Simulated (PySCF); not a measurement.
# SnS: the SCF solver's settings

Do solver options change the result for SnS, or only the number of cycles?

Computed with PySCF 2.14.0. Level: method and basis as typed in the scripts.

12 further runs of the same task are left out: 2 for a known fault of the program, 10 that didn't finish.

## 1. The system as given

SnS: 2 atoms, charge 0, spin multiplicity 1.

Bond lengths: Sn1–S2 2.335 Å.

## 2. The run that the others are compared with

input.py reads:

```python
from pyscf import gto, scf, tdscf

mol = gto.M(
    atom='Sn 0 0 0; S 0 0 2.335',
    basis='lanl2dz',
    ecp={'Sn': 'lanl2dz', 'S': 'lanl2dz'},
    charge=0,
    spin=0,
    verbose=4,
)
mf = scf.RHF(mol)
mf.kernel()
td = tdscf.TDHF(mf)
td.nstates = 5
td.kernel()
td.analyze(verbose=3)
mf.dip_moment()
print('orbital energies (hartree):', mf.mo_energy[..., max(0, mol.nelec[1]-3):mol.nelec[0]+3].round(4))
```

The run is started by

```
> OMP_NUM_THREADS=1 python input.py
```

Its log is not repeated here.

It gives: E(SCF) = -13.166361 Eh, 9 cycles, μ = 5.60 D, excitations 2.62, 3.00, 3.00, 3.07, 3.07 eV.

The bond length is a typed value, not an optimised one.

## 3. DIIS space 12

Edit 1 changes DIIS space: default → 12.

Changes to input.py since step 2:

```diff
@@ -11,2 +11,3 @@
 mf = scf.RHF(mol)
+mf.diis_space = 12
 mf.kernel()
```

The run is started by

```
> OMP_NUM_THREADS=1 python input.py
```

The program printed, cut to the lines that bear on the results:

```text
[lines on the frontier levels of each cycle are left out]
PySCF version 2.14.0

[INPUT] verbose = 4
[INPUT] num. atoms = 2
[INPUT] num. electrons = 10
[INPUT] charge = 0
[INPUT] spin (= nelec alpha-beta = 2S) = 0
[INPUT] symmetry False subgroup None
[INPUT] Mole.unit = angstrom
[INPUT] Symbol           X                Y                Z      unit          X                Y                Z       unit  Magmom
[INPUT]  1 Sn     0.000000000000   0.000000000000   0.000000000000 AA    0.000000000000   0.000000000000   0.000000000000 Bohr   0.0
[INPUT]  2 S      0.000000000000   0.000000000000   2.335000000000 AA    0.000000000000   0.000000000000   4.412510500859 Bohr   0.0

nuclear repulsion = 5.43908054050535
number of shells = 8
number of NR pGTOs = 24
number of NR cGTOs = 16
basis = lanl2dz
ecp = {'Sn': 'lanl2dz', 'S': 'lanl2dz'}

******** <class 'pyscf.scf.hf.RHF'> ********
method = RHF
initial guess = minao
damping factor = 0
level_shift factor = 0
DIIS = <class 'pyscf.scf.diis.CDIIS'>
diis_start_cycle = 1
diis_space = 12
diis_damp = 0
SCF conv_tol = 1e-09
SCF conv_tol_grad = None
SCF max_cycles = 50
direct_scf = True
direct_scf_tol = 1e-13
Set gradient conv threshold to 3.16228e-05
Initial guess from minao.
init E= -4.2223979593888
cycle= 1 E= -13.1325794810514  delta_E= -8.91  |g|= 0.388  |ddm|= 3.91
cycle= 2 E= -13.1592380849692  delta_E= -0.0267  |g|= 0.128  |ddm|= 0.518
cycle= 3 E= -13.1630890916777  delta_E= -0.00385  |g|= 0.0777  |ddm|= 0.232
cycle= 4 E= -13.1662089449638  delta_E= -0.00312  |g|= 0.0118  |ddm|= 0.0962
cycle= 5 E= -13.1663359248232  delta_E= -0.000127  |g|= 0.00317  |ddm|= 0.0318
cycle= 6 E= -13.1663599587015  delta_E= -2.4e-05  |g|= 0.00062  |ddm|= 0.0183
cycle= 7 E= -13.1663607967604  delta_E= -8.38e-07  |g|= 3.91e-05  |ddm|= 0.00404
cycle= 8 E= -13.166360798313  delta_E= -1.55e-09  |g|= 2.97e-06  |ddm|= 0.000149
cycle= 9 E= -13.1663607983238  delta_E= -1.08e-11  |g|= 4.29e-07  |ddm|= 1.53e-05
Extra cycle  E= -13.1663607983239  delta_E= -8.53e-14  |g|= 2.07e-07  |ddm|= 1.03e-06
converged SCF energy = -13.1663607983239

******** <class 'pyscf.tdscf.rhf.TDHF'> for <class 'pyscf.scf.hf.RHF'> ********
nstates = 5 singlet
deg_eia_thresh = 1.000e-03
wfnsym = None
conv_tol = 1e-05
eigh lindep = 1e-12
eigh level_shift = 0
eigh max_cycle = 100

Excitation energies (eV)
[2.61806087 3.00149555 3.00149555 3.06760302 3.06760302]

** Singlet excitation energies and oscillator strengths **
Excited State   1:      2.61806 eV    473.57 nm  f=0.0000
Excited State   2:      3.00150 eV    413.07 nm  f=0.0000
Excited State   3:      3.00150 eV    413.07 nm  f=0.0000
Excited State   4:      3.06760 eV    404.17 nm  f=0.0130
Excited State   5:      3.06760 eV    404.17 nm  f=0.0130
Dipole moment(X, Y, Z, Debye):  0.00000,  0.00000, -5.59805
orbital energies (hartree): [-0.3487 -0.338  -0.338  -0.0135 -0.0135  0.0998]
```

It took 0.62 s on 1 thread of Intel Xeon Platinum 8488C, shared host; peak memory 0.13 GiB.

Result: E(SCF) = -13.166361 Eh (no change), 9 cycles, μ = 5.60 D, excitations 2.62, 3.00, 3.00, 3.07, 3.07 eV.

The absorption lines that the run found.

| excitation energy (eV) | relative intensity |
| --- | --- |
| 3.07 | 100 |

## 4. Second-order solver on

Edit 2 changes second-order solver: off → on.

Changes to input.py since step 2:

```diff
@@ -11,2 +11,3 @@
 mf = scf.RHF(mol)
+mf = mf.newton()
 mf.kernel()
```

The run is started by

```
> OMP_NUM_THREADS=1 python input.py
```

The program printed:

```text
PySCF version 2.14.0

[INPUT] verbose = 4
[INPUT] num. atoms = 2
[INPUT] num. electrons = 10
[INPUT] charge = 0
[INPUT] spin (= nelec alpha-beta = 2S) = 0
[INPUT] symmetry False subgroup None
[INPUT] Mole.unit = angstrom
[INPUT] Symbol           X                Y                Z      unit          X                Y                Z       unit  Magmom
[INPUT]  1 Sn     0.000000000000   0.000000000000   0.000000000000 AA    0.000000000000   0.000000000000   0.000000000000 Bohr   0.0
[INPUT]  2 S      0.000000000000   0.000000000000   2.335000000000 AA    0.000000000000   0.000000000000   4.412510500859 Bohr   0.0

nuclear repulsion = 5.43908054050535
number of shells = 8
number of NR pGTOs = 24
number of NR cGTOs = 16
basis = lanl2dz
ecp = {'Sn': 'lanl2dz', 'S': 'lanl2dz'}

******** <class 'pyscf.soscf.newton_ah.SecondOrderRHF'> ********
method = SecondOrderRHF
initial guess = minao
damping factor = 0
level_shift factor = 0
DIIS = <class 'pyscf.scf.diis.CDIIS'>
diis_start_cycle = 1
diis_space = 8
diis_damp = 0
SCF conv_tol = 1e-09
SCF conv_tol_grad = None
SCF max_cycles = 50
direct_scf = True
direct_scf_tol = 1e-13
******** <class 'pyscf.scf.hf.RHF'> Newton solver flags ********
SCF tol = 1e-09
conv_tol_grad = None
max. SCF cycles = 50
direct_scf = True
direct_scf_tol = 1e-13
max_cycle_inner = 12
max_stepsize = 0.05
ah_start_tol = 1e+09
ah_level_shift = 0
ah_conv_tol = 1e-12
ah_lindep = 1e-14
ah_start_cycle = 1
ah_max_cycle = 40
ah_grad_trust_region = 2.5
kf_interval = 4
kf_trust_region = 5
canonicalization = True
Set conv_tol_grad to 3.16228e-05
Initial guess from minao.
  HOMO = -0.0364113009089561  LUMO = 0.0773916653030882  gap/eV = 3.09674
Initial guess E= -13.1325794810514  |g|= 0.388102
macro= 0  E= -13.1663443870595  delta_E= -0.0337649  |g|= 0.0179526  3 KF 9 JK
macro= 1  E= -13.1663607983071  delta_E= -1.64112e-05  |g|= 0.000353319  2 KF 7 JK
macro= 2  E= -13.1663607983071  delta_E= -6.03961e-14  |g|= 8.18445e-06  1 KF 2 JK
Canonicalize SCF orbitals
macro X = 3  E=-13.1663607983071  |g|= 8.18445e-06  total 7 KF 22 JK
converged SCF energy = -13.1663607983071

******** <class 'pyscf.tdscf.rhf.TDHF'> for <class 'pyscf.scf.hf.RHF'> ********
nstates = 5 singlet
deg_eia_thresh = 1.000e-03
wfnsym = None
conv_tol = 1e-05
eigh lindep = 1e-12
eigh level_shift = 0
eigh max_cycle = 100

Excitation energies (eV)
[2.61806238 3.00150047 3.00150047 3.0676078  3.0676078 ]

** Singlet excitation energies and oscillator strengths **
Excited State   1:      2.61806 eV    473.57 nm  f=0.0000
Excited State   2:      3.00150 eV    413.07 nm  f=0.0000
Excited State   3:      3.00150 eV    413.07 nm  f=0.0000
Excited State   4:      3.06761 eV    404.17 nm  f=0.0130
Excited State   5:      3.06761 eV    404.17 nm  f=0.0130
Dipole moment(X, Y, Z, Debye):  0.00000, -0.00000, -5.59803
orbital energies (hartree): [-0.3487 -0.338  -0.338  -0.0135 -0.0135  0.0998]
```

Run time: 0.63 s. Hardware: 1 thread of Intel Xeon Platinum 8488C, shared host.

Result: E(SCF) = -13.166361 Eh (no change), 3 macro-iterations, μ = 5.60 D, excitations 2.62, 3.00, 3.00, 3.07, 3.07 eV.

The absorption lines that the run found.

excitation energy (eV) (relative intensity): 3.07 (100)

## 5. Damping 0.2

Edit 3 changes damping: none → 0.2.

Changes to input.py since step 2:

```diff
@@ -11,2 +11,4 @@
 mf = scf.RHF(mol)
+mf.damp = 0.2
+mf.diis_start_cycle = 8
 mf.kernel()
```

The run is started by

```
> OMP_NUM_THREADS=1 python input.py
```

The program printed:

```text
PySCF version 2.14.0

[INPUT] verbose = 4
[INPUT] num. atoms = 2
[INPUT] num. electrons = 10
[INPUT] charge = 0
[INPUT] spin (= nelec alpha-beta = 2S) = 0
[INPUT] symmetry False subgroup None
[INPUT] Mole.unit = angstrom
[INPUT] Symbol           X                Y                Z      unit          X                Y                Z       unit  Magmom
[INPUT]  1 Sn     0.000000000000   0.000000000000   0.000000000000 AA    0.000000000000   0.000000000000   0.000000000000 Bohr   0.0
[INPUT]  2 S      0.000000000000   0.000000000000   2.335000000000 AA    0.000000000000   0.000000000000   4.412510500859 Bohr   0.0

nuclear repulsion = 5.43908054050535
number of shells = 8
number of NR pGTOs = 24
number of NR cGTOs = 16
basis = lanl2dz
ecp = {'Sn': 'lanl2dz', 'S': 'lanl2dz'}

******** <class 'pyscf.scf.hf.RHF'> ********
method = RHF
initial guess = minao
damping factor = 0.2
level_shift factor = 0
DIIS = <class 'pyscf.scf.diis.CDIIS'>
diis_start_cycle = 8
diis_space = 8
diis_damp = 0
SCF conv_tol = 1e-09
SCF conv_tol_grad = None
SCF max_cycles = 50
direct_scf = True
direct_scf_tol = 1e-13
Set gradient conv threshold to 3.16228e-05
Initial guess from minao.
init E= -4.2223979593888
  HOMO = -0.0364113009089561  LUMO = 0.0773916653030882  gap/eV = 3.09674
cycle= 1 E= -13.1325794810514  delta_E= -8.91  |g|= 0.388  |ddm|= 3.91
  HOMO = -0.311380714815087  LUMO = -0.00808692080727781  gap/eV = 8.25304
cycle= 2 E= -13.1603255287778  delta_E= -0.0277  |g|= 0.132  |ddm|= 0.456
  HOMO = -0.318447263343401  LUMO = -0.0171136308301874  gap/eV = 8.19971
cycle= 3 E= -13.1646721530831  delta_E= -0.00435  |g|= 0.0533  |ddm|= 0.197
  HOMO = -0.343752851646275  LUMO = -0.014155394636104  gap/eV = 8.96880
cycle= 4 E= -13.1658497134383  delta_E= -0.00118  |g|= 0.0322  |ddm|= 0.0913
  HOMO = -0.334236952014427  LUMO = -0.0145007608904487  gap/eV = 8.70046
cycle= 5 E= -13.1661981987486  delta_E= -0.000348  |g|= 0.0141  |ddm|= 0.0538
  HOMO = -0.339838817318219  LUMO = -0.0135126365874975  gap/eV = 8.87979
cycle= 6 E= -13.1663044790533  delta_E= -0.000106  |g|= 0.00919  |ddm|= 0.0249
  HOMO = -0.33697989762547  LUMO = -0.0137172611168657  gap/eV = 8.79642
cycle= 7 E= -13.1663395363265  delta_E= -3.51e-05  |g|= 0.00406  |ddm|= 0.0159
  HOMO = -0.338854622023458  LUMO = -0.0134275891725484  gap/eV = 8.85532
cycle= 8 E= -13.1663498366491  delta_E= -1.03e-05  |g|= 0.00406  |ddm|= 0.00927
  HOMO = -0.337216182744305  LUMO = -0.0136104786902143  gap/eV = 8.80576
cycle= 9 E= -13.1663543395621  delta_E= -4.5e-06  |g|= 0.00305  |ddm|= 0.00889
  HOMO = -0.338080450484099  LUMO = -0.0135022530381657  gap/eV = 8.83222
cycle= 10 E= -13.1663594771176  delta_E= -5.14e-06  |g|= 0.000815  |ddm|= 0.00373
  HOMO = -0.338035924113005  LUMO = -0.0134985176205709  gap/eV = 8.83111
cycle= 11 E= -13.1663607977953  delta_E= -1.32e-06  |g|= 2.73e-05  |ddm|= 0.00506
  HOMO = -0.338040687870336  LUMO = -0.0134995954569278  gap/eV = 8.83121
cycle= 12 E= -13.1663607983226  delta_E= -5.27e-10  |g|= 1.54e-06  |ddm|= 8.87e-05
  HOMO = -0.338040334072231  LUMO = -0.0134996461588694  gap/eV = 8.83120
Extra cycle  E= -13.1663607983231  delta_E= -5.36e-13  |g|= 1.35e-06  |ddm|= 3.46e-06
converged SCF energy = -13.1663607983231

******** <class 'pyscf.tdscf.rhf.TDHF'> for <class 'pyscf.scf.hf.RHF'> ********
nstates = 5 singlet
deg_eia_thresh = 1.000e-03
wfnsym = None
conv_tol = 1e-05
eigh lindep = 1e-12
eigh level_shift = 0
eigh max_cycle = 100

Excitation energies (eV)
[2.61804519 3.00148154 3.00148154 3.0675952  3.0675952 ]

** Singlet excitation energies and oscillator strengths **
Excited State   1:      2.61805 eV    473.58 nm  f=0.0000
Excited State   2:      3.00148 eV    413.08 nm  f=0.0000
Excited State   3:      3.00148 eV    413.08 nm  f=0.0000
Excited State   4:      3.06760 eV    404.17 nm  f=0.0130
Excited State   5:      3.06760 eV    404.17 nm  f=0.0130
Dipole moment(X, Y, Z, Debye): -0.00000,  0.00000, -5.59803
orbital energies (hartree): [-0.3487 -0.338  -0.338  -0.0135 -0.0135  0.0998]
```

It took 0.64 s on 1 thread of Intel Xeon Platinum 8488C, shared host.

This run: E(SCF) = -13.166361 Eh (no change), 12 cycles, μ = 5.60 D, excitations 2.62, 3.00, 3.00, 3.07, 3.07 eV.

The script also starts DIIS later, which adds to the count of cycles.

Spectrum from the printed roots.

excitation energy (eV) (relative intensity): 3.07 (100)

## 6. Point-group symmetry on

Edit 4 changes point-group symmetry: off → on.

Changes to input.py since step 2:

```diff
@@ -8,2 +8,3 @@
     spin=0,
+    symmetry=True,
     verbose=4,
```

The run is started by

```
> OMP_NUM_THREADS=1 python input.py
```

The program printed:

```text
PySCF version 2.14.0

[INPUT] verbose = 4
[INPUT] num. atoms = 2
[INPUT] num. electrons = 10
[INPUT] charge = 0
[INPUT] spin (= nelec alpha-beta = 2S) = 0
[INPUT] symmetry True subgroup None
[INPUT] Mole.unit = angstrom
[INPUT] Symbol           X                Y                Z      unit          X                Y                Z       unit  Magmom
[INPUT]  1 Sn     0.000000000000   0.000000000000   0.000000000000 AA    0.000000000000   0.000000000000   0.000000000000 Bohr   0.0
[INPUT]  2 S      0.000000000000   0.000000000000   2.335000000000 AA    0.000000000000   0.000000000000   4.412510500859 Bohr   0.0

nuclear repulsion = 5.43908054050535
point group symmetry = Coov
symmetry origin: [0.         0.         1.06969952]
symmetry axis x: [1. 0. 0.]
symmetry axis y: [0. 1. 0.]
symmetry axis z: [0. 0. 1.]
num. orbitals of irrep A1 = 8
num. orbitals of irrep E1x = 4
num. orbitals of irrep E1y = 4
number of shells = 8
number of NR pGTOs = 24
number of NR cGTOs = 16
basis = lanl2dz
ecp = {'Sn': 'lanl2dz', 'S': 'lanl2dz'}

******** <class 'pyscf.scf.hf_symm.SymAdaptedRHF'> ********
method = SymAdaptedRHF
initial guess = minao
damping factor = 0
level_shift factor = 0
DIIS = <class 'pyscf.scf.diis.CDIIS'>
diis_start_cycle = 1
diis_space = 8
diis_damp = 0
SCF conv_tol = 1e-09
SCF conv_tol_grad = None
SCF max_cycles = 50
direct_scf = True
direct_scf_tol = 1e-13
Freeze 0 electrons in irreps []
    10 free electrons in irreps A1 E1x E1y
Set gradient conv threshold to 3.16228e-05
Initial guess from minao.
init E= -4.2223979593888
HOMO (E1y) = -0.0364113009089556  LUMO (E1y) = 0.0773916653030873  gap/eV = 3.09674
cycle= 1 E= -13.1325794810514  delta_E= -8.91  |g|= 0.388  |ddm|= 3.91
HOMO (E1y) = -0.380727618409622  LUMO (E1y) = -0.03028558334257  gap/eV = 9.53601
cycle= 2 E= -13.1592380849692  delta_E= -0.0267  |g|= 0.128  |ddm|= 0.518
HOMO (E1y) = -0.321667733871862  LUMO (E1y) = -0.018982250862592  gap/eV = 8.23649
cycle= 3 E= -13.1630890916777  delta_E= -0.00385  |g|= 0.0777  |ddm|= 0.232
HOMO (E1y) = -0.339263517547693  LUMO (E1y) = -0.0135670254384563  gap/eV = 8.86265
cycle= 4 E= -13.1662089449638  delta_E= -0.00312  |g|= 0.0118  |ddm|= 0.0962
HOMO (E1y) = -0.33808389600386  LUMO (E1y) = -0.0135610127860082  gap/eV = 8.83072
cycle= 5 E= -13.1663359248232  delta_E= -0.000127  |g|= 0.00317  |ddm|= 0.0318
HOMO (E1y) = -0.337925169780567  LUMO (E1y) = -0.0134324342757364  gap/eV = 8.82990
cycle= 6 E= -13.1663599587015  delta_E= -2.4e-05  |g|= 0.00062  |ddm|= 0.0183
HOMO (E1y) = -0.338048923371815  LUMO (E1y) = -0.0135103318169258  gap/eV = 8.83114
cycle= 7 E= -13.1663607967604  delta_E= -8.38e-07  |g|= 3.91e-05  |ddm|= 0.00404
HOMO (E1y) = -0.338040764746753  LUMO (E1y) = -0.013498601643807  gap/eV = 8.83124
cycle= 8 E= -13.166360798313  delta_E= -1.55e-09  |g|= 2.97e-06  |ddm|= 0.000149
HOMO (E1y) = -0.338040498169951  LUMO (E1y) = -0.0134996290940279  gap/eV = 8.83121
cycle= 9 E= -13.1663607983238  delta_E= -1.08e-11  |g|= 4.29e-07  |ddm|= 1.53e-05
HOMO (E1y) = -0.338040698473602  LUMO (E1y) = -0.0134995613276196  gap/eV = 8.83121
Extra cycle  E= -13.1663607983239  delta_E= -8.17e-14  |g|= 2.07e-07  |ddm|= 1.03e-06
converged SCF energy = -13.1663607983239

******** <class 'pyscf.tdscf.rhf.TDHF'> for <class 'pyscf.scf.hf_symm.SymAdaptedRHF'> ********
nstates = 5 singlet
deg_eia_thresh = 1.000e-03
wfnsym = None
conv_tol = 1e-05
eigh lindep = 1e-12
eigh level_shift = 0
eigh max_cycle = 100

Excitation energies (eV)
[2.61806087 3.00149555 3.00149555 3.06760302 3.06760302]

** Singlet excitation energies and oscillator strengths **
Excited State   1:  ???      2.61806 eV    473.57 nm  f=0.0000
Excited State   2:  ???      3.00150 eV    413.07 nm  f=0.0000
Excited State   3:   A1      3.00150 eV    413.07 nm  f=0.0000
Excited State   4:  E1y      3.06760 eV    404.17 nm  f=0.0130
Excited State   5:  E1x      3.06760 eV    404.17 nm  f=0.0130
Dipole moment(X, Y, Z, Debye):  0.00000,  0.00000, -5.59805
orbital energies (hartree): [-0.3487 -0.338  -0.338  -0.0135 -0.0135  0.0998]
```

It took 0.63 s on 1 thread of Intel Xeon Platinum 8488C, shared host.

This run: E(SCF) = -13.166361 Eh (no change), 9 cycles, μ = 5.60 D, excitations 2.62, 3.00, 3.00, 3.07, 3.07 eV.

Spectrum from the printed roots.

```tsv
excitation energy (eV)	relative intensity
3.07	100
```

## 7. Side by side

| run | E(SCF) (hartree) | from base (eV) | cycles | gap (eV) | SCF dipole (D) | after the SCF |
| --- | --- | --- | --- | --- | --- | --- |
| base | -13.166361 | 0 | 9 | 8.83 | 5.60 | lowest root found 2.62 eV |
| DIIS space 12 | -13.166361 | 0.0000 | 9 | 8.83 | 5.60 | lowest root found 2.62 eV |
| second-order solver on | -13.166361 | 0.0000 | 3 macro | 8.83 | 5.60 | lowest root found 2.62 eV |
| damping 0.2 | -13.166361 | 0.0000 | 12 | 8.83 | 5.60 | lowest root found 2.62 eV |
| point-group symmetry on | -13.166361 | 0.0000 | 9 | 8.83 | 5.60 | lowest root found 2.62 eV |

Wall time on 1 thread of Intel Xeon Platinum 8488C, shared host, start-up included: base 0.66 s; DIIS space 12 0.62 s; second-order solver on 0.63 s; damping 0.2 0.64 s; point-group symmetry on 0.63 s.

Distance from each run's final energy (log10 hartree) by cycle:

| run | cycle 1 | cycle 2 | cycle 3 | cycle 5 | cycle 8 | cycle 12 |
| --- | --- | --- | --- | --- | --- | --- |
| base | -1.5 | -2.1 | -2.5 | -4.6 | -11.0 | done |
| DIIS space 12 | -1.5 | -2.1 | -2.5 | -4.6 | -11.0 | done |
| second-order solver on | -4.8 | < -11 | < -11 | done | done | done |
| damping 0.2 | -1.5 | -2.2 | -2.8 | -3.8 | -5.0 | < -11 |
| point-group symmetry on | -1.5 | -2.1 | -2.5 | -4.6 | -11.0 | done |

In words: No change of the SCF energy comes from DIIS space 12 or second-order solver on or damping 0.2 or point-group symmetry on. The base needs 9 cycles and the run with damping 0.2 needs 12. The cycles with DIIS space 12 repeat those of the base digit for digit, so the setting never acted.
